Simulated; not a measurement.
# BH (SMILES [BH]): BLYP/3-21G

What is the electronic atomisation energy of BH at BLYP/3-21G? 

The results are computed with an electronic-structure code.

60 further runs of the same task are left out: 60 set aside as unsound or not needed.

## 1. The molecule

BH has 2 atoms, charge 0, and is taken as a singlet. SMILES: `[BH]`. Geometry: the measured bond length.

Bond lengths: B1–H2 1.232 Å.

## 2. A single-point energy at BLYP/3-21G

File in.yaml:

```yaml
crystal:
  periodic: [false, false, false]
  atoms:
    - {symbol: B, position_ang: [0.000000, 0.000000, 0.000000]}
    - {symbol: H, position_ang: [0.000000, 0.000000, 1.232400]}
basis:
  gaussian:
    orbitals: 3-21G.json
total_charge: 0
magnetization:
  spin_polarized: false
  initial_magnetization: 0
hamiltonian:
  xc: {name: BLYP}
accuracy: high
```

The basis set 3-21G is read from a file made from the Basis Set Exchange's data (not shown).

The run is started by

```
$ dft run in.yaml --threads 1 --pin off --max-ram 2610MiB --events-out events.jsonl --progress --plain --runs-dir runs
```

What it wrote:

```text
Warning: RAYON_NUM_THREADS=1 ignored (pool sized by the plan → 1); use --threads N
Functional definition: BLYP
  name "BLYP"
  parameter beta = 0.0042
  parameter a = 0.04918
  parameter b = 0.132
  parameter c = 0.2533
  parameter d = 0.349
  exchange = b88_x(beta = beta)
  correlation = lyp_c(a = a, b = b, c = c, d = d)
210 factors; integrals over basis functions are off by at most 2.8e-9 eV
mean field evaluation 1: about -683.5316 eV, gradient 6.6e0 eV
mean field evaluation 2: about -683.6864 eV, gradient 2.2e0 eV
mean field evaluation 4: about -683.7054 eV, gradient 5.5e-1 eV
mean field evaluation 8: about -683.6955 eV, gradient 4.8e-3 eV
mean field evaluation 16: about -683.6955 eV, gradient 3.9e-9 eV
mean field -683.69553127 eV, -25.1253473489 hartree, gradient 2.4e-9 eV, S^2 0.000000; 0 other end points of the search recorded, 0 dependent functions left out
reference -683.69556280 eV, -25.1253485074 hartree; 3, 3 occupied and 8, 8 virtual orbitals, 210 factors
Total energy: -683.69556280 eV, -25.1253485074 hartree
```

It took 0.26 s on 1 thread of Arm Neoverse V1, shared host.

## 3. The B atom, same level

File job.yaml:

```yaml
basis:
  gaussian:
    orbitals: 3-21G.json
crystal:
  periodic: [false, false, false]
  atoms:
    - {symbol: B, position_ang: [0.000000, 0.000000, 0.000000]}
magnetization:
  spin_polarized: true
  initial_magnetization: 1
hamiltonian:
  xc: {name: BLYP}
accuracy: high
```

The basis set 3-21G is read from a file made from the Basis Set Exchange's data (not shown).

The run is started by

```
$ dft run job.yaml --threads 1 --pin off --max-ram 2610MiB --events-out events.jsonl --progress --plain --runs-dir runs
```

What it wrote:

```text
Warning: RAYON_NUM_THREADS=1 ignored (pool sized by the plan → 1); use --threads N
[... 9 set-up lines as earlier in the session ...]
42 factors; integrals over basis functions are off by at most 2.1e-9 eV
mean field evaluation 1: about -666.7782 eV, gradient 1.6e0 eV
mean field evaluation 2: about -666.7969 eV, gradient 5.9e-1 eV
mean field evaluation 4: about -666.8002 eV, gradient 1.8e-2 eV
mean field evaluation 8: about -666.8002 eV, gradient 4.0e-8 eV
mean field evaluation 16: about -666.8002 eV, gradient 3.5e-8 eV
mean field evaluation 32: about -666.8002 eV, gradient 1.5e-3 eV
mean field -666.80019027 eV, -24.5044550189 hartree, gradient 1.3e-8 eV, S^2 0.750122; 8 other end points of the search recorded, 0 dependent functions left out
reference -666.80022125 eV, -24.5044561574 hartree; 3, 2 occupied and 6, 7 virtual orbitals, 42 factors
Total energy: -666.80022125 eV, -24.5044561574 hartree
```

Run time: 0.74 s. Hardware: 1 thread of Arm Neoverse V1, shared host.

## 4. The H atom, same level

File run.yaml:

```yaml
crystal:
  periodic: [false, false, false]
  atoms:
    - {symbol: H, position_ang: [0.000000, 0.000000, 0.000000]}
basis:
  gaussian:
    orbitals: 3-21G.json
hamiltonian:
  xc: {name: BLYP}
accuracy: high
magnetization:
  spin_polarized: true
  initial_magnetization: 1
```

The basis set 3-21G is read from a file made from the Basis Set Exchange's data (not shown).

Run the same way, it converges to -0.49219 Eh (log not shown).

## 5. Summary of results

Level: BLYP/3-21G.

| quantity | value |
| --- | --- |
| molecule: total energy | -25.12535 Eh |
| B atom: total energy | -24.50446 Eh |
| B atom: ⟨S²⟩ | 0.750 |
| H atom: total energy | -0.49219 Eh |
| H atom: ⟨S²⟩ | 0.750 |
| electronic atomisation energy | 3.502 eV |

What this shows: Taking the molecule apart into free atoms costs 3.50 eV (81 kcal/mol), before zero-point energy and without spin-orbit coupling. The basis has no polarisation functions, which makes bonds too weak.
